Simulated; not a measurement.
# CoSi3Ni2: a closer look at a trial structure, part 2 of 2

Aim: for this structure of CoSi3Ni2, see how the gap depends on the functional.

DFT PBE, scalar-relativistic, plane waves, PAW. Earlier steps stand in the parts before.

## (3) Changed: occupations.method methfessel_paxton

The input, input.yaml:

```yaml
crystal:
  lattice:
    - [3.1844281985, 0.0, 0.0]
    - [0.0, 9.2114621895, 0.0]
    - [0.0, 0.0, 4.7286843596]
  atoms:
    - { symbol: Co, position: [0.5, 0.5, 0.3384036375] }
    - { symbol: Co, position: [0.0, 0.0, 0.6615963625] }
    - { symbol: Si, position: [0.5, 0.8396747685, 0.843521669] }
    - { symbol: Si, position: [0.5, 0.1603252315, 0.843521669] }
    - { symbol: Si, position: [0.5, 0.5, 0.837060259] }
    - { symbol: Si, position: [0.0, 0.6603252315, 0.156478331] }
    - { symbol: Si, position: [0.0, 0.0, 0.162939741] }
    - { symbol: Si, position: [0.0, 0.3396747685, 0.156478331] }
    - { symbol: Ni, position: [0.5, 0.8277617007, 0.3382329002] }
    - { symbol: Ni, position: [0.5, 0.1722382993, 0.3382329002] }
    - { symbol: Ni, position: [0.0, 0.6722382993, 0.6617670998] }
    - { symbol: Ni, position: [0.0, 0.3277617007, 0.6617670998] }
basis:
  ecutwfc: 500
kpoints:
  mp_grid: { grid: [12, 4, 8] }
hamiltonian:
  xc: r2scan
scf:
  occupations: { method: methfessel_paxton, width: 0.1 }
output:
  forces: true
  eigenvalues: true
  stress: true
```

Command:

```bash
$ dft run input.yaml --threads 4 --pin off --max-ram 8192MiB --backend cpu --events-out ev --progress --plain --runs-dir out
```

Output (excerpt; [...] marks lines left out):

```text
Warning: RAYON_NUM_THREADS=4 ignored (pool sized by the plan → 4); use --threads N
[...]
Pseudopotentials: kind: paw
Pseudopotential: Co, paw, valence charge 17, recommended cutoff 500 eV (meta_gga), Co.paw
Pseudopotential: Si, paw, valence charge 4, recommended cutoff 500 eV (meta_gga), Si.paw
Pseudopotential: Ni, paw, valence charge 18, recommended cutoff 500 eV (meta_gga), Ni.paw
Functional definition: r2SCAN
[...]
Crystal: 12 atoms, lattice volume = 138.708 Å³
Basis set: ecut = 500 eV, 3551 PW (Γ), exchange–correlation on 96×288×144 points (64 copies of the dense FFT grid, shifted against one another)
Bands: 78, of which v1, the nominal top of the filled ones, is band 65 counted from 1 (64 counted from 0)
Symmetry: 8 space group operations
Space group: Pmmn (ITA 59), of the structure as read, at distance tolerance 5.2e-5 Å
k-points: 105 of 384
[...]
Fermi energy:    15.259561 eV
Step filling:    the computed levels leave a gap of 0.0132 eV = 0.1 smearing widths at the electron count; against every level under it full and every level over it empty, smearing changes F+E_penalty+E_count by +0.225 meV and its σ→0 estimate by -0.019 meV
[...]
--- Forces (eV/Å), atoms counted from 1 ---
  atom   1  Co     0.00000000     0.00000000    -0.06093468
  atom   2  Co     0.00000000     0.00000000     0.06093468
  atom   3  Si     0.00000000     0.04058966    -0.02179298
  atom   4  Si     0.00000000    -0.04058966    -0.02179298
  atom   5  Si     0.00000000     0.00000000    -0.00342315
  atom   6  Si     0.00000000    -0.04058966     0.02179298
  atom   7  Si     0.00000000     0.00000000     0.00342315
  atom   8  Si     0.00000000     0.04058966     0.02179298
[...]
--- Stress (GPa, compression-positive) ---
       -5.730245       0.000000       0.000000
        0.000000      -5.600910       0.000000
        0.000000       0.000000      -6.764144
  P = ⅓ Tr σ = -6.0318 GPa (-60.318 kbar)
--- Band table (eV; the first three rows and the last of 105) ---
[...]
```

It took 51 s on 4 threads of Intel Xeon at 2.70GHz, shared host; peak memory 1.6 GiB.

| run | ending | energy change | pressure (GPa) | gap (eV) | force (eV/Å) | cycles | time |
| --- | --- | --- | --- | --- | --- | --- | --- |
| step 2 | converged | 0 | -6.0 | 0.00 | 0.06 | 13 | 1.9 min |
| variant | converged | 0.0 meV/atom (σ→0) | -6.0 | 0.00 | 0.06 | 13 | 51 s |

Changing the smearing hardly moves the energy: 0.0 meV/atom.

## (4) Comparison of the levels of theory

```
 level  gap (eV)  pressure (GPa)  CPU time  against the first
   PBE      0.00             0.0   4.9 min                × 1
r2SCAN      0.00            -6.0   7.6 min              × 1.5
```

All at the geometry relaxed with the first.

## (5) Summary of results

The summary covers parts 1 to 2.

| quantity | value |
| --- | --- |
| gap (r2SCAN) | none (metal) |
| states at the Fermi level (r2SCAN) | 2.46 per eV per cell |

**Reading.** All levels find a metal. At this fixed cell r2SCAN gives -6.0 GPa, so it would relax to a smaller volume. Spin polarisation is off in the runs that give these values; a magnetic solution could lie lower.
